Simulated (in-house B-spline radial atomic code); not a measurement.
**Np⁵⁴⁺: excited configurations**

Wanted: excitation energies of Np⁵⁴⁺ as differences of total energies (ΔSCF).

Program: in-house B-spline radial atomic code version 1. Level of theory: non-relativistic Hartree-Fock, average of configuration, point nucleus, basis-set limit. These are calculated values, not measurements, unless marked.

## 1. What is computed

* element: neptunium (Z = 93)
* charge: +54
* electrons: 39
* configuration: [Kr] 4d3
* Hamiltonian: non-relativistic
* nucleus: point

Outer shells as boxes (Hund's rule):

[Kr] 4d3
```
[Kr] core
4d [↑ ][↑ ][↑ ][  ][  ]
```

The boxes draw the filling by Hund's rule, which heavy ions in jj coupling don't follow; these runs average over all states of the configuration.

Settings, as recorded:

```ini
Z = 93
electrons = 39.0
configuration = [Kr] 4d3
hamiltonian = nr
method = hf
spin_polarised = False
```

The reference is known from an earlier run: -24139.215643 hartree in all. Up to eight levels, counted from the top:

| orbital | occupation | energy (eV) | <r> (bohr) |
| --- | --- | --- | --- |
| 2s | 2 | -21019.5 | 0.06792 |
| 2p | 6 | -20420.0 | 0.05732 |
| 3s | 2 | -7399.87 | 0.1660 |
| 3p | 6 | -7115.25 | 0.1573 |
| 3d | 10 | -6597.05 | 0.1363 |
| 4s | 2 | -3568.33 | 0.3241 |
| 4p | 6 | -3428.00 | 0.3197 |
| 4d | 3 | -3204.45 | 0.3060 |

## 2. [Ar] 3d10 4s2 4p5 4d2 6s1 6g1

Settings, as recorded:

```ini
Z = 93
electrons = 39.0
configuration = [Ar] 3d10 4s2 4p5 4d2 6s1 6g1
hamiltonian = nr
method = hf
spin_polarised = False
```

Results of the run (chosen fields of its result record, rounded):

```text
{
  "status": "converged",
  "scf [iteration, energy, orbital gradient]": [
    [1, -23790.4054953, 13.3],
    [2, -23985.1026013, 1.8],
    [3, -23988.1051905, 0.787],
    [4, -23988.6804574, 0.344],
    [5, -23988.8132212, 0.0431],
    [6, -23988.8155114, 0.000378],
    [7, -23988.8155115, 2.34e-06],
    [8, -23988.8155115, 3.03e-08]
  ],
  "energy [hartree]": {"total": -23988.8155115, "kinetic": 23988.8154727, "nuclear": -52214.4208246, "coulomb": 4548.39363026, "exact_exchange": -311.603789848},
  "orbitals [hartree, bohr; first row names the columns]": [
    ["name", "occ", "eps", "<r>"],
    ["1s", 2.0, -3911.5095, 0.016258],
    ["2s", 2.0, -776.74293, 0.067896],
    ["2p", 6.0, -754.77793, 0.0573],
    ["3s", 2.0, -275.4817, 0.16571],
    ["3p", 6.0, -265.05195, 0.15712],
    ["3d", 10.0, -246.1736, 0.13603],
    ["4s", 2.0, -133.33579, 0.32222],
    ["4p", 5.0, -128.36284, 0.31745],
    ["4d", 2.0, -120.28337, 0.3034],
    ["6s", 1.0, -51.254925, 0.80976],
    ["6g", 1.0, -43.534831, 0.76326]
  ],
  "sum_r [bohr^k]": {"-1": 561.4454, "1": 7.558078, "2": 2.882395},
  "energy_minus_base [hartree]": 150.400132
}
```

Run time: 0.1 s. Hardware: 1 thread, shared host.

energy_minus_base is the energy less that of the reference run.

## 3. Run with [Kr] 4d1 5g1 6p1

Settings, as recorded:

```ini
Z = 93
electrons = 39.0
configuration = [Kr] 4d1 5g1 6p1
hamiltonian = nr
method = hf
spin_polarised = False
```

From the record:

```text
{
  "status": "converged",
  "scf [iteration, energy, orbital gradient]": [
    [1, -23816.2250848, 12.9],
    [2, -24011.494039, 1.79],
    [3, -24014.5055393, 0.784],
    [4, -24015.0830549, 0.344],
    [5, -24015.2167088, 0.0423],
    [6, -24015.2189673, 0.000228],
    [7, -24015.2189674, 3.61e-06],
    [8, -24015.2189674, 4.28e-08]
  ],
  "energy [hartree]": {"total": -24015.2189674, "kinetic": 24015.218924, "nuclear": -52289.2425035, "coulomb": 4573.28712681, "exact_exchange": -314.482514649},
  "orbitals [hartree, bohr; first row names the columns]": [
    ["name", "occ", "eps", "<r>"],
    ["1s", 2.0, -3910.7421, 0.016259],
    ["2s", 2.0, -776.17496, 0.067899],
    ["2p", 6.0, -754.20827, 0.057298],
    ["3s", 2.0, -274.88067, 0.1657],
    ["3p", 6.0, -264.48936, 0.15692],
    ["3d", 10.0, -245.58398, 0.13601],
    ["4s", 2.0, -132.89629, 0.3224],
    ["4p", 6.0, -127.71334, 0.31785],
    ["4d", 1.0, -119.77806, 0.30363],
    ["5g", 1.0, -63.159583, 0.46731],
    ["6p", 1.0, -49.782986, 0.81593]
  ],
  "sum_r [bohr^k]": {"-1": 562.2499, "1": 7.283914, "2": 2.487799},
  "energy_minus_base [hartree]": 123.996676
}
```

Run time: 0.08 s. Hardware: 1 thread, shared host.

## 4. Energies above the reference

| net move | configuration | energy above the reference (eV) | largest <r> (bohr) |
| --- | --- | --- | --- |
| 2×4d → 5g, 6p | [Kr] 4d1 5g1 6p1 | 3374.12 | 0.816 |
| 4d, 4p → 6g, 6s | [Ar] 3d10 4s2 4p5 4d2 6s1 6g1 | 4092.60 | 0.810 |

**Reading.** The lowest of them is 2×4d → 5g, 6p at 3374.12 eV and the highest 4d, 4p → 6g, 6s at 4092.60 eV. Koopmans' estimate of the ionisation threshold is 3204.45 eV; 2 configurations exceed it by over 2 % and could autoionise. These are averages over configurations, without correlation, not spectroscopic levels.
